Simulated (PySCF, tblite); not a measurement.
# C2H10BNSi2: geometry, infrared bands and NMR shifts

Wanted: the infrared bands and NMR shifts of C2H10BNSi2 (`C=CB[SiH2]N[SiH3]`), by calculation.

Computed with tblite 0.8.0 and PySCF 2.14.0, with density-fitted response routines of our own, on a single molecule in the gas phase. Atoms count from 0, in the outputs and in this text.

### 1 The molecule as given

16 atoms, charge 0, multiplicity 1; geometry from: force field or distance geometry start.

Bonds of the start (Å): C0–C1 1.33, C1–B2 1.53, B2–Si3 1.94, Si3–N4 1.79, N4–Si5 1.79, C0–H6 1.10, C0–H7 1.09, C1–H8 1.08, B2–H9 1.20, Si3–H10 1.45, Si3–H11 1.47, N4–H12 1.06, Si5–H13 1.47, Si5–H14 1.46, Si5–H15 1.46.

### 2 Relaxing the molecule with GFN2-xTB

What the job is given:

```
{"job": {"kind": "relax", "xc": "GFN2-xTB", "basis": "xTB"}, "charge": 0, "multiplicity": 1}
C      3.091700    -0.374300     0.389900
C      2.417000     0.735600     0.097900
B      0.888300     0.852500     0.051200
Si    -0.189800    -0.753900     0.193600
N     -1.679200    -0.404000     1.128200
Si    -2.898300     0.470800     0.149500
H      4.188100    -0.389900     0.413200
H      2.533900    -1.286700     0.610400
H      3.008000     1.619500    -0.099100
H      0.345800     1.779900    -0.489700
H     -0.464200    -1.278500    -1.133900
H      0.566300    -1.760100     0.946000
H     -2.035300    -1.344400     1.450400
H     -4.105600     0.762300     0.927200
H     -2.390400     1.734500    -0.381200
H     -3.283800    -0.354300    -0.997500
```

Launch:

```sh
$ OMP_NUM_THREADS=1 python probes_run.py task.json out
```

This one command runs all jobs of the session in turn.

The program printed:

```text
step      E/eV     max force
  0    -461.35563    1.720
  1    -461.48399    1.073
  2    -461.56727    0.737
  3    -461.61045    0.695
  4    -461.67012    0.781
  5    -461.71194    0.477
  6    -461.73728    0.433
  7    -461.76265    0.486
  8    -461.78398    0.472
  9    -461.80107    0.269
 10    -461.81171    0.274
 11    -461.82196    0.250
 12    -461.83086    0.321
 13    -461.83778    0.263
 14    -461.84327    0.162
 15    -461.84779    0.158
 16    -461.85232    0.212
 17    -461.85780    0.240
 18    -461.86279    0.156
 19    -461.86704    0.155
 20    -461.87103    0.150
 21    -461.87444    0.186
 22    -461.87736    0.152
 23    -461.87992    0.101
 24    -461.88177    0.097
 25    -461.88321    0.099
 26    -461.88478    0.106
 27    -461.88649    0.112
 28    -461.88802    0.087
 29    -461.88900    0.076
 30    -461.88950    0.061
 31    -461.88982    0.046
 32    -461.89015    0.052
 33    -461.89049    0.050
 34    -461.89079    0.052
 35    -461.89102    0.040
 36    -461.89123    0.035
 37    -461.89147    0.040
 38    -461.89171    0.040
 39    -461.89194    0.043
 40    -461.89217    0.049
 41    -461.89238    0.055
 42    -461.89257    0.048
 43    -461.89272    0.033
 44    -461.89287    0.030
 45    -461.89305    0.030
 46    -461.89328    0.039
 47    -461.89352    0.042
 48    -461.89378    0.055
 49    -461.89407    0.060
 50    -461.89445    0.070
 51    -461.89486    0.072
 52    -461.89523    0.044
 53    -461.89554    0.041
 54    -461.89589    0.049
 55    -461.89640    0.084
 56    -461.89705    0.094
 57    -461.89767    0.066
 58    -461.89814    0.067
 59    -461.89855    0.061
 60    -461.89900    0.069
 61    -461.89943    0.063
 62    -461.89978    0.043
 63    -461.90010    0.045
 64    -461.90044    0.066
 65    -461.90072    0.109
 66    -461.90108    0.056
 67    -461.90130    0.052
 68    -461.90143    0.039
 69    -461.90161    0.048
 70    -461.90185    0.056
 71    -461.90207    0.042
 72    -461.90218    0.027
 73    -461.90225    0.024
 74    -461.90233    0.030
 75    -461.90244    0.035
 76    -461.90255    0.031
 77    -461.90264    0.034
 78    -461.90271    0.031
 79    -461.90278    0.019
 80    -461.90286    0.023
 81    -461.90293    0.030
 82    -461.90298    0.031
 83    -461.90304    0.023
 84    -461.90310    0.025
 85    -461.90315    0.021
 86    -461.90320    0.020
 87    -461.90325    0.025
 88    -461.90330    0.021
 89    -461.90337    0.019
 90    -461.90344    0.018
 91    -461.90351    0.022
 92    -461.90360    0.030
 93    -461.90376    0.035
 94    -461.90403    0.044
 95    -461.90440    0.048
 96    -461.90470    0.036
 97    -461.90484    0.026
 98    -461.90493    0.025
 99    -461.90505    0.032
100    -461.90526    0.044
101    -461.90574    0.053
102    -461.90622    0.041
103    -461.90659    0.037
104    -461.90689    0.044
105    -461.90717    0.043
106    -461.90750    0.050
107    -461.90774    0.041
108    -461.90821    0.046
109    -461.90885    0.053
110    -461.90956    0.070
111    -461.91001    0.047
112    -461.91030    0.045
113    -461.91050    0.042
114    -461.91068    0.036
115    -461.91088    0.040
116    -461.91105    0.030
117    -461.91127    0.027
118    -461.91149    0.025
119    -461.91166    0.019
120    -461.91175    0.027
121    -461.91181    0.016
122    -461.91187    0.021
123    -461.91193    0.018
124    -461.91201    0.030
125    -461.91213    0.038
126    -461.91233    0.041
127    -461.91256    0.038
128    -461.91276    0.030
129    -461.91288    0.033
130    -461.91297    0.033
131    -461.91308    0.031
132    -461.91327    0.032
133    -461.91356    0.042
134    -461.91390    0.047
135    -461.91417    0.033
136    -461.91436    0.030
137    -461.91448    0.031
138    -461.91461    0.037
139    -461.91477    0.028
140    -461.91503    0.025
141    -461.91520    0.025
142    -461.91530    0.024
143    -461.91539    0.025
144    -461.91547    0.020
145    -461.91551    0.015
146    -461.91554    0.011
147    -461.91556    0.013
148    -461.91557    0.010
149    -461.91558    0.010
```

Relaxation path: (not every step is listed)

| step | energy from step 0 (eV) | largest force (eV/Å) |
| --- | --- | --- |
| 0 | 0.0000 | 1.7201 |
| 1 | -0.1284 | 1.0730 |
| 2 | -0.2116 | 0.7367 |
| 3 | -0.2548 | 0.6955 |
| 4 | -0.3145 | 0.7811 |
| 5 | -0.3563 | 0.4771 |
| 6 | -0.3816 | 0.4328 |
| 7 | -0.4070 | 0.4863 |
| 8 | -0.4283 | 0.4718 |
| 21 | -0.5188 | 0.1864 |
| 34 | -0.5352 | 0.0517 |
| 47 | -0.5379 | 0.0418 |
| 60 | -0.5434 | 0.0690 |
| 73 | -0.5466 | 0.0244 |
| 86 | -0.5476 | 0.0204 |
| 99 | -0.5494 | 0.0320 |
| 112 | -0.5547 | 0.0448 |
| 125 | -0.5565 | 0.0375 |
| 138 | -0.5590 | 0.0365 |
| 144 | -0.5598 | 0.0195 |
| 145 | -0.5599 | 0.0151 |
| 146 | -0.5599 | 0.0114 |
| 147 | -0.5599 | 0.0130 |
| 148 | -0.5599 | 0.0099 |
| 149 | -0.5599 | 0.0095 |

Distances of close pairs at the start and the end, largest changes first:

| bond | before (Å) | after (Å) | change (Å) |
| --- | --- | --- | --- |
| N4–Si5 | 1.791 | 1.728 | -0.064 |
| N4–H12 | 1.056 | 1.007 | -0.049 |
| Si3–N4 | 1.793 | 1.748 | -0.044 |
| Si3–H10 | 1.454 | 1.489 | +0.036 |
| B2–H9 | 1.203 | 1.174 | -0.029 |
| C0–H6 | 1.097 | 1.080 | -0.017 |
| B2–Si3 | 1.940 | 1.956 | +0.016 |
| C0–H7 | 1.092 | 1.078 | -0.014 |

The final coordinates are the input of the step that follows.

### 3 Harmonic vibrations with GFN2-xTB

What the job is given:

```
{"job": {"kind": "ir", "xc": "GFN2-xTB", "basis": "xTB"}, "charge": 0, "multiplicity": 1}
C      3.197456    -0.286429     0.094980
C      2.380948     0.767938     0.137789
B      0.853346     0.694330    -0.062994
Si    -0.156615    -0.903643     0.439744
N     -1.825236    -0.532886     0.807032
Si    -2.917034     0.575221     0.055636
H      4.271394    -0.198838     0.165023
H      2.814084    -1.284102    -0.048271
H      2.852906     1.739666     0.261608
H      0.341008     1.621176    -0.570578
H     -0.136420    -1.948936    -0.620865
H      0.269900    -1.633034     1.654507
H     -2.285145    -1.253411     1.339974
H     -4.158311     0.508662     0.829550
H     -2.327121     1.912618     0.120965
H     -3.182759     0.230613    -1.348028
```

The program printed:

```text
mode    cm-1     km/mol
  1     -15.7      0.08
  2      25.8      0.08
  3      75.0      3.51
  4      94.9      0.68
  5     125.1      3.55
  6     158.2      2.71
  7     234.0      2.47
  8     328.7      2.19
  9     364.6     38.16
 10     401.9     75.15
 11     494.6      7.67
 12     565.0     52.25
 13     579.7     39.26
 14     618.0     57.97
 15     647.7     10.93
 16     683.1     52.41
 17     696.4     45.28
 18     765.7    446.23
 19     775.4    263.67
 20     804.3    226.04
 21     827.2    346.45
 22     833.4    275.30
 23     916.5     15.14
 24     930.3     14.26
 25     983.7    122.89
 26     992.1    149.40
 27    1033.4     18.31
 28    1148.2     14.58
 29    1207.7    178.43
 30    1297.2      0.53
 31    1414.5      5.46
 32    1633.0     19.45
 33    2029.6    395.16
 34    2122.4    295.61
 35    2190.3    422.37
 36    2240.8    402.63
 37    2250.8    194.63
 38    2613.0    124.64
 39    3000.6     51.66
 40    3076.0     31.22
 41    3105.8     53.61
 42    3470.9      0.69
```

The strongest bands and the atoms that carry them (share of the mass-weighted mode):

| cm⁻¹ | km/mol | atoms |
| --- | --- | --- |
| 766 | 446.2 | H11 22 %, H14 19 %, Si3 17 %, H10 11 % |
| 775 | 263.7 | H13 49 %, H14 27 % |
| 827 | 346.4 | H10 44 %, H11 44 % |
| 833 | 275.3 | H15 23 %, H14 20 %, H13 18 %, Si5 13 % |
| 2030 | 395.2 | H10 93 % |
| 2122 | 295.6 | H11 94 % |
| 2190 | 422.4 | H15 93 % |
| 2241 | 402.6 | H13 89 % |

### 4 Shielding tensors: PBE0/pcSseg-1

The job, as its differences from that of step 3:

```diff
@@ -1,2 +1,2 @@
-{"job": {"kind": "ir", "xc": "GFN2-xTB", "basis": "xTB"}, "charge": 0, "multiplicity": 1}
+{"job": {"kind": "nmr", "xc": "PBE0", "basis": "pcSseg-1"}, "charge": 0, "multiplicity": 1}
 C      3.197456    -0.286429     0.094980
```

Level: GIAO PBE0/pcSseg-1 NMR shielding, non-relativistic, gas phase.

The program printed:

```text
coarse grid: 13768 points
cycle   1  E = -740.2172127442  dE =  3.090e-01  |g| = 4.965e-01  |ddm| = 3.518e+00
cycle   2  E = -740.1640910914  dE =  5.312e-02  |g| = 6.929e-01  |ddm| = 1.127e+00
cycle   3  E = -740.2730543980  dE = -1.090e-01  |g| = 7.661e-02  |ddm| = 7.533e-01
cycle   4  E = -740.2743145440  dE = -1.260e-03  |g| = 2.668e-02  |ddm| = 9.370e-02
cycle   5  E = -740.2744951988  dE = -1.807e-04  |g| = 7.133e-03  |ddm| = 2.722e-02
cycle   6  E = -740.2745076517  dE = -1.245e-05  |g| = 3.247e-03  |ddm| = 9.092e-03
cycle   7  E = -740.2745105088  dE = -2.857e-06  |g| = 5.950e-04  |ddm| = 3.086e-03
final grid: 122192 points
cycle   8  E = -740.3042888190  dE = -2.218e-05  |g| = 6.733e-03  |ddm| = 2.075e-02
cycle   9  E = -740.3042830370  dE =  5.782e-06  |g| = 8.519e-03  |ddm| = 1.334e-02
cycle  10  E = -740.3043000999  dE = -1.706e-05  |g| = 1.000e-03  |ddm| = 7.602e-03
cycle  11  E = -740.3043003326  dE = -2.327e-07  |g| = 2.055e-04  |ddm| = 1.075e-03
cycle  12  E = -740.3043003418  dE = -9.155e-09  |g| = 6.077e-05  |ddm| = 2.227e-04
cycle  13  E = -740.3043003428  dE = -1.015e-09  |g| = 2.632e-05  |ddm| = 8.686e-05
cycle  14  E = -740.3043003430  dE = -1.819e-10  |g| = 9.345e-06  |ddm| = 2.768e-05
converged SCF energy = -740.3043003430

GIAO shielding tensors (ppm)
atom      isotropic    diamagn.    paramagn.     s11        s22        s33       span
  0 C       36.045     255.685    -219.640    -75.734     22.454    161.415    237.149
  1 C       29.305     258.126    -228.821    -96.863     10.373    174.403    271.266
  2 B        8.327     199.322    -190.996    -83.196    -25.717    133.894    217.090
  3 Si     399.023     881.564    -482.542    333.090    375.939    488.038    154.948
  4 N      283.999     322.165     -38.166    250.639    271.329    330.029     79.390
  5 Si     405.938     879.237    -473.299    360.897    388.036    468.880    107.983
  6 H       24.927      27.572      -2.645     22.022     25.422     27.337      5.314
  7 H       25.489      32.862      -7.372     21.807     25.671     28.991      7.183
  8 H       23.775      29.947      -6.172     20.257     24.210     26.859      6.603
  9 H       22.437      32.738     -10.301     13.384     26.228     27.698     14.313
 10 H       26.206      30.393      -4.186     21.887     25.740     30.992      9.105
 11 H       26.535      30.725      -4.190     22.520     25.790     31.295      8.774
 12 H       32.508      30.809       1.700     22.082     30.209     45.234     23.152
 13 H       26.949      28.154      -1.206     23.575     25.262     32.009      8.434
 14 H       26.625      29.871      -3.246     23.212     25.091     31.573      8.361
 15 H       26.760      29.068      -2.308     23.152     24.972     32.156      9.004
```

Wall time 18 s (1 thread of Arm Neoverse V2, shared host); peak memory 0.78 GiB.

The references, computed at this level on geometries of the same kind, shield at (ppm): 1H TMS 31.72, 13C TMS 186.9, 29Si TMS 349.2, 15N NH3 267.7, 11B BF3·OEt2 100.1. Their shielding less the atom's gives the shift. The references are single molecules in the gas phase, so shifts against H2O, NH3, PH3, H3PO4 or CFCl3 are not on the usual liquid scales and can be off by tens of ppm. Atoms listed in one row are averaged.

| atoms | environment | σ (ppm) | δ (ppm) | δ scaled to CDCl3 |
| --- | --- | --- | --- | --- |
| C1 | alkene CH | 29.3 | 157.6 | 151.9 |
| C0 | terminal =CH2 carbon | 36.0 | 150.9 | 145.3 |
| H9 | hydrogen on a boron bonded to C, Si | 22.44 | 9.28 | – |
| H8 | hydrogen on an alkene CH | 23.78 | 7.94 | 7.59 |
| H6 | hydrogen on a terminal =CH2 carbon | 24.93 | 6.79 | 6.51 |
| H7 | hydrogen on a terminal =CH2 carbon | 25.49 | 6.23 | 5.98 |
| H10, H11 | hydrogen on a silicon bonded to B, N | 26.37 | 5.35 | – |
| H13, H14, H15 | hydrogen on a silicon bonded to N | 26.78 | 4.94 | – |
| H12 | hydrogen on a nitrogen bonded to 2 Si | 32.51 | -0.79 | – |
| B2 | boron bonded to C, Si, H | 8.3 | 91.7 | – |
| Si3 | silicon bonded to B, N, 2 H | 399.0 | -49.9 | – |
| Si5 | silicon bonded to N, 3 H | 405.9 | -56.8 | – |
| N4 | nitrogen bonded to 2 Si, H | 284.0 | -16.3 | – |

The scaled column applies a straight-line fit of computed shieldings to shifts measured in CDCl3 (root-mean-square error 0.16 ppm for H, 1.9 ppm for C).

Charges from the same density, by scheme (e):

| atoms | Mulliken | IAO | Hirshfeld | ESP fit |
| --- | --- | --- | --- | --- |
| C0 | -0.14 | -0.23 | -0.05 | -0.25 |
| C1 | -0.41 | -0.25 | -0.11 | -0.35 |
| B2 | 0.03 | -0.12 | 0.09 | 0.29 |
| Si3 | 0.59 | 0.73 | 0.29 | 0.51 |
| N4 | -0.83 | -0.93 | -0.33 | -0.80 |
| Si5 | 0.63 | 0.75 | 0.34 | 0.50 |

Mayer bond orders: C0–C1 1.91, C1–B2 1.04, B2–Si3 0.95, Si3–N4 0.94, N4–Si5 0.98.

### 5 Results

| quantity | value |
| --- | --- |
| strongest single infrared mode (GFN2-xTB) | 766 cm⁻¹, 446 km/mol |
| zero-point energy (GFN2-xTB) | 68.3 kcal/mol |
| 13C shifts against TMS (PBE0/pcSseg-1) | 157.6, 150.9 ppm |
| 1H shifts against TMS (PBE0/pcSseg-1, means over atoms taken as alike) | 9.28, 7.94, 6.79, 6.23, 5.35, 4.94, -0.79 ppm |
| 11B shifts against BF3·OEt2 (PBE0/pcSseg-1) | 91.7 ppm |
| 29Si shifts against TMS (PBE0/pcSseg-1) | -49.9, -56.8 ppm |
| 15N shifts against NH3 (PBE0/pcSseg-1) | -16.3 ppm |

**Reading.** Relaxing lowered the energy by 0.560 eV in 149 steps; the close pair that moved most is N4–Si5, from 1.791 to 1.728 Å. The lowest mode is slightly imaginary (16i cm⁻¹), a soft motion within the noise of the Hessian, so the minimum is not strictly shown. The strongest single mode, at 766 cm⁻¹, is spread over many atoms; the largest shares are those of H11, H14, Si3. GFN2-xTB is a fitted tight-binding method: band positions and strengths are rough. Its intensities can rank the bands wrongly. The most deshielded carbon is C1 (alkene CH), at 157.6 ppm: as expected for a trigonal carbon in a double bond. At PBE0/pcSseg-1: The largest span, 271 ppm, is at C1, where the paramagnetic term is -229 ppm.
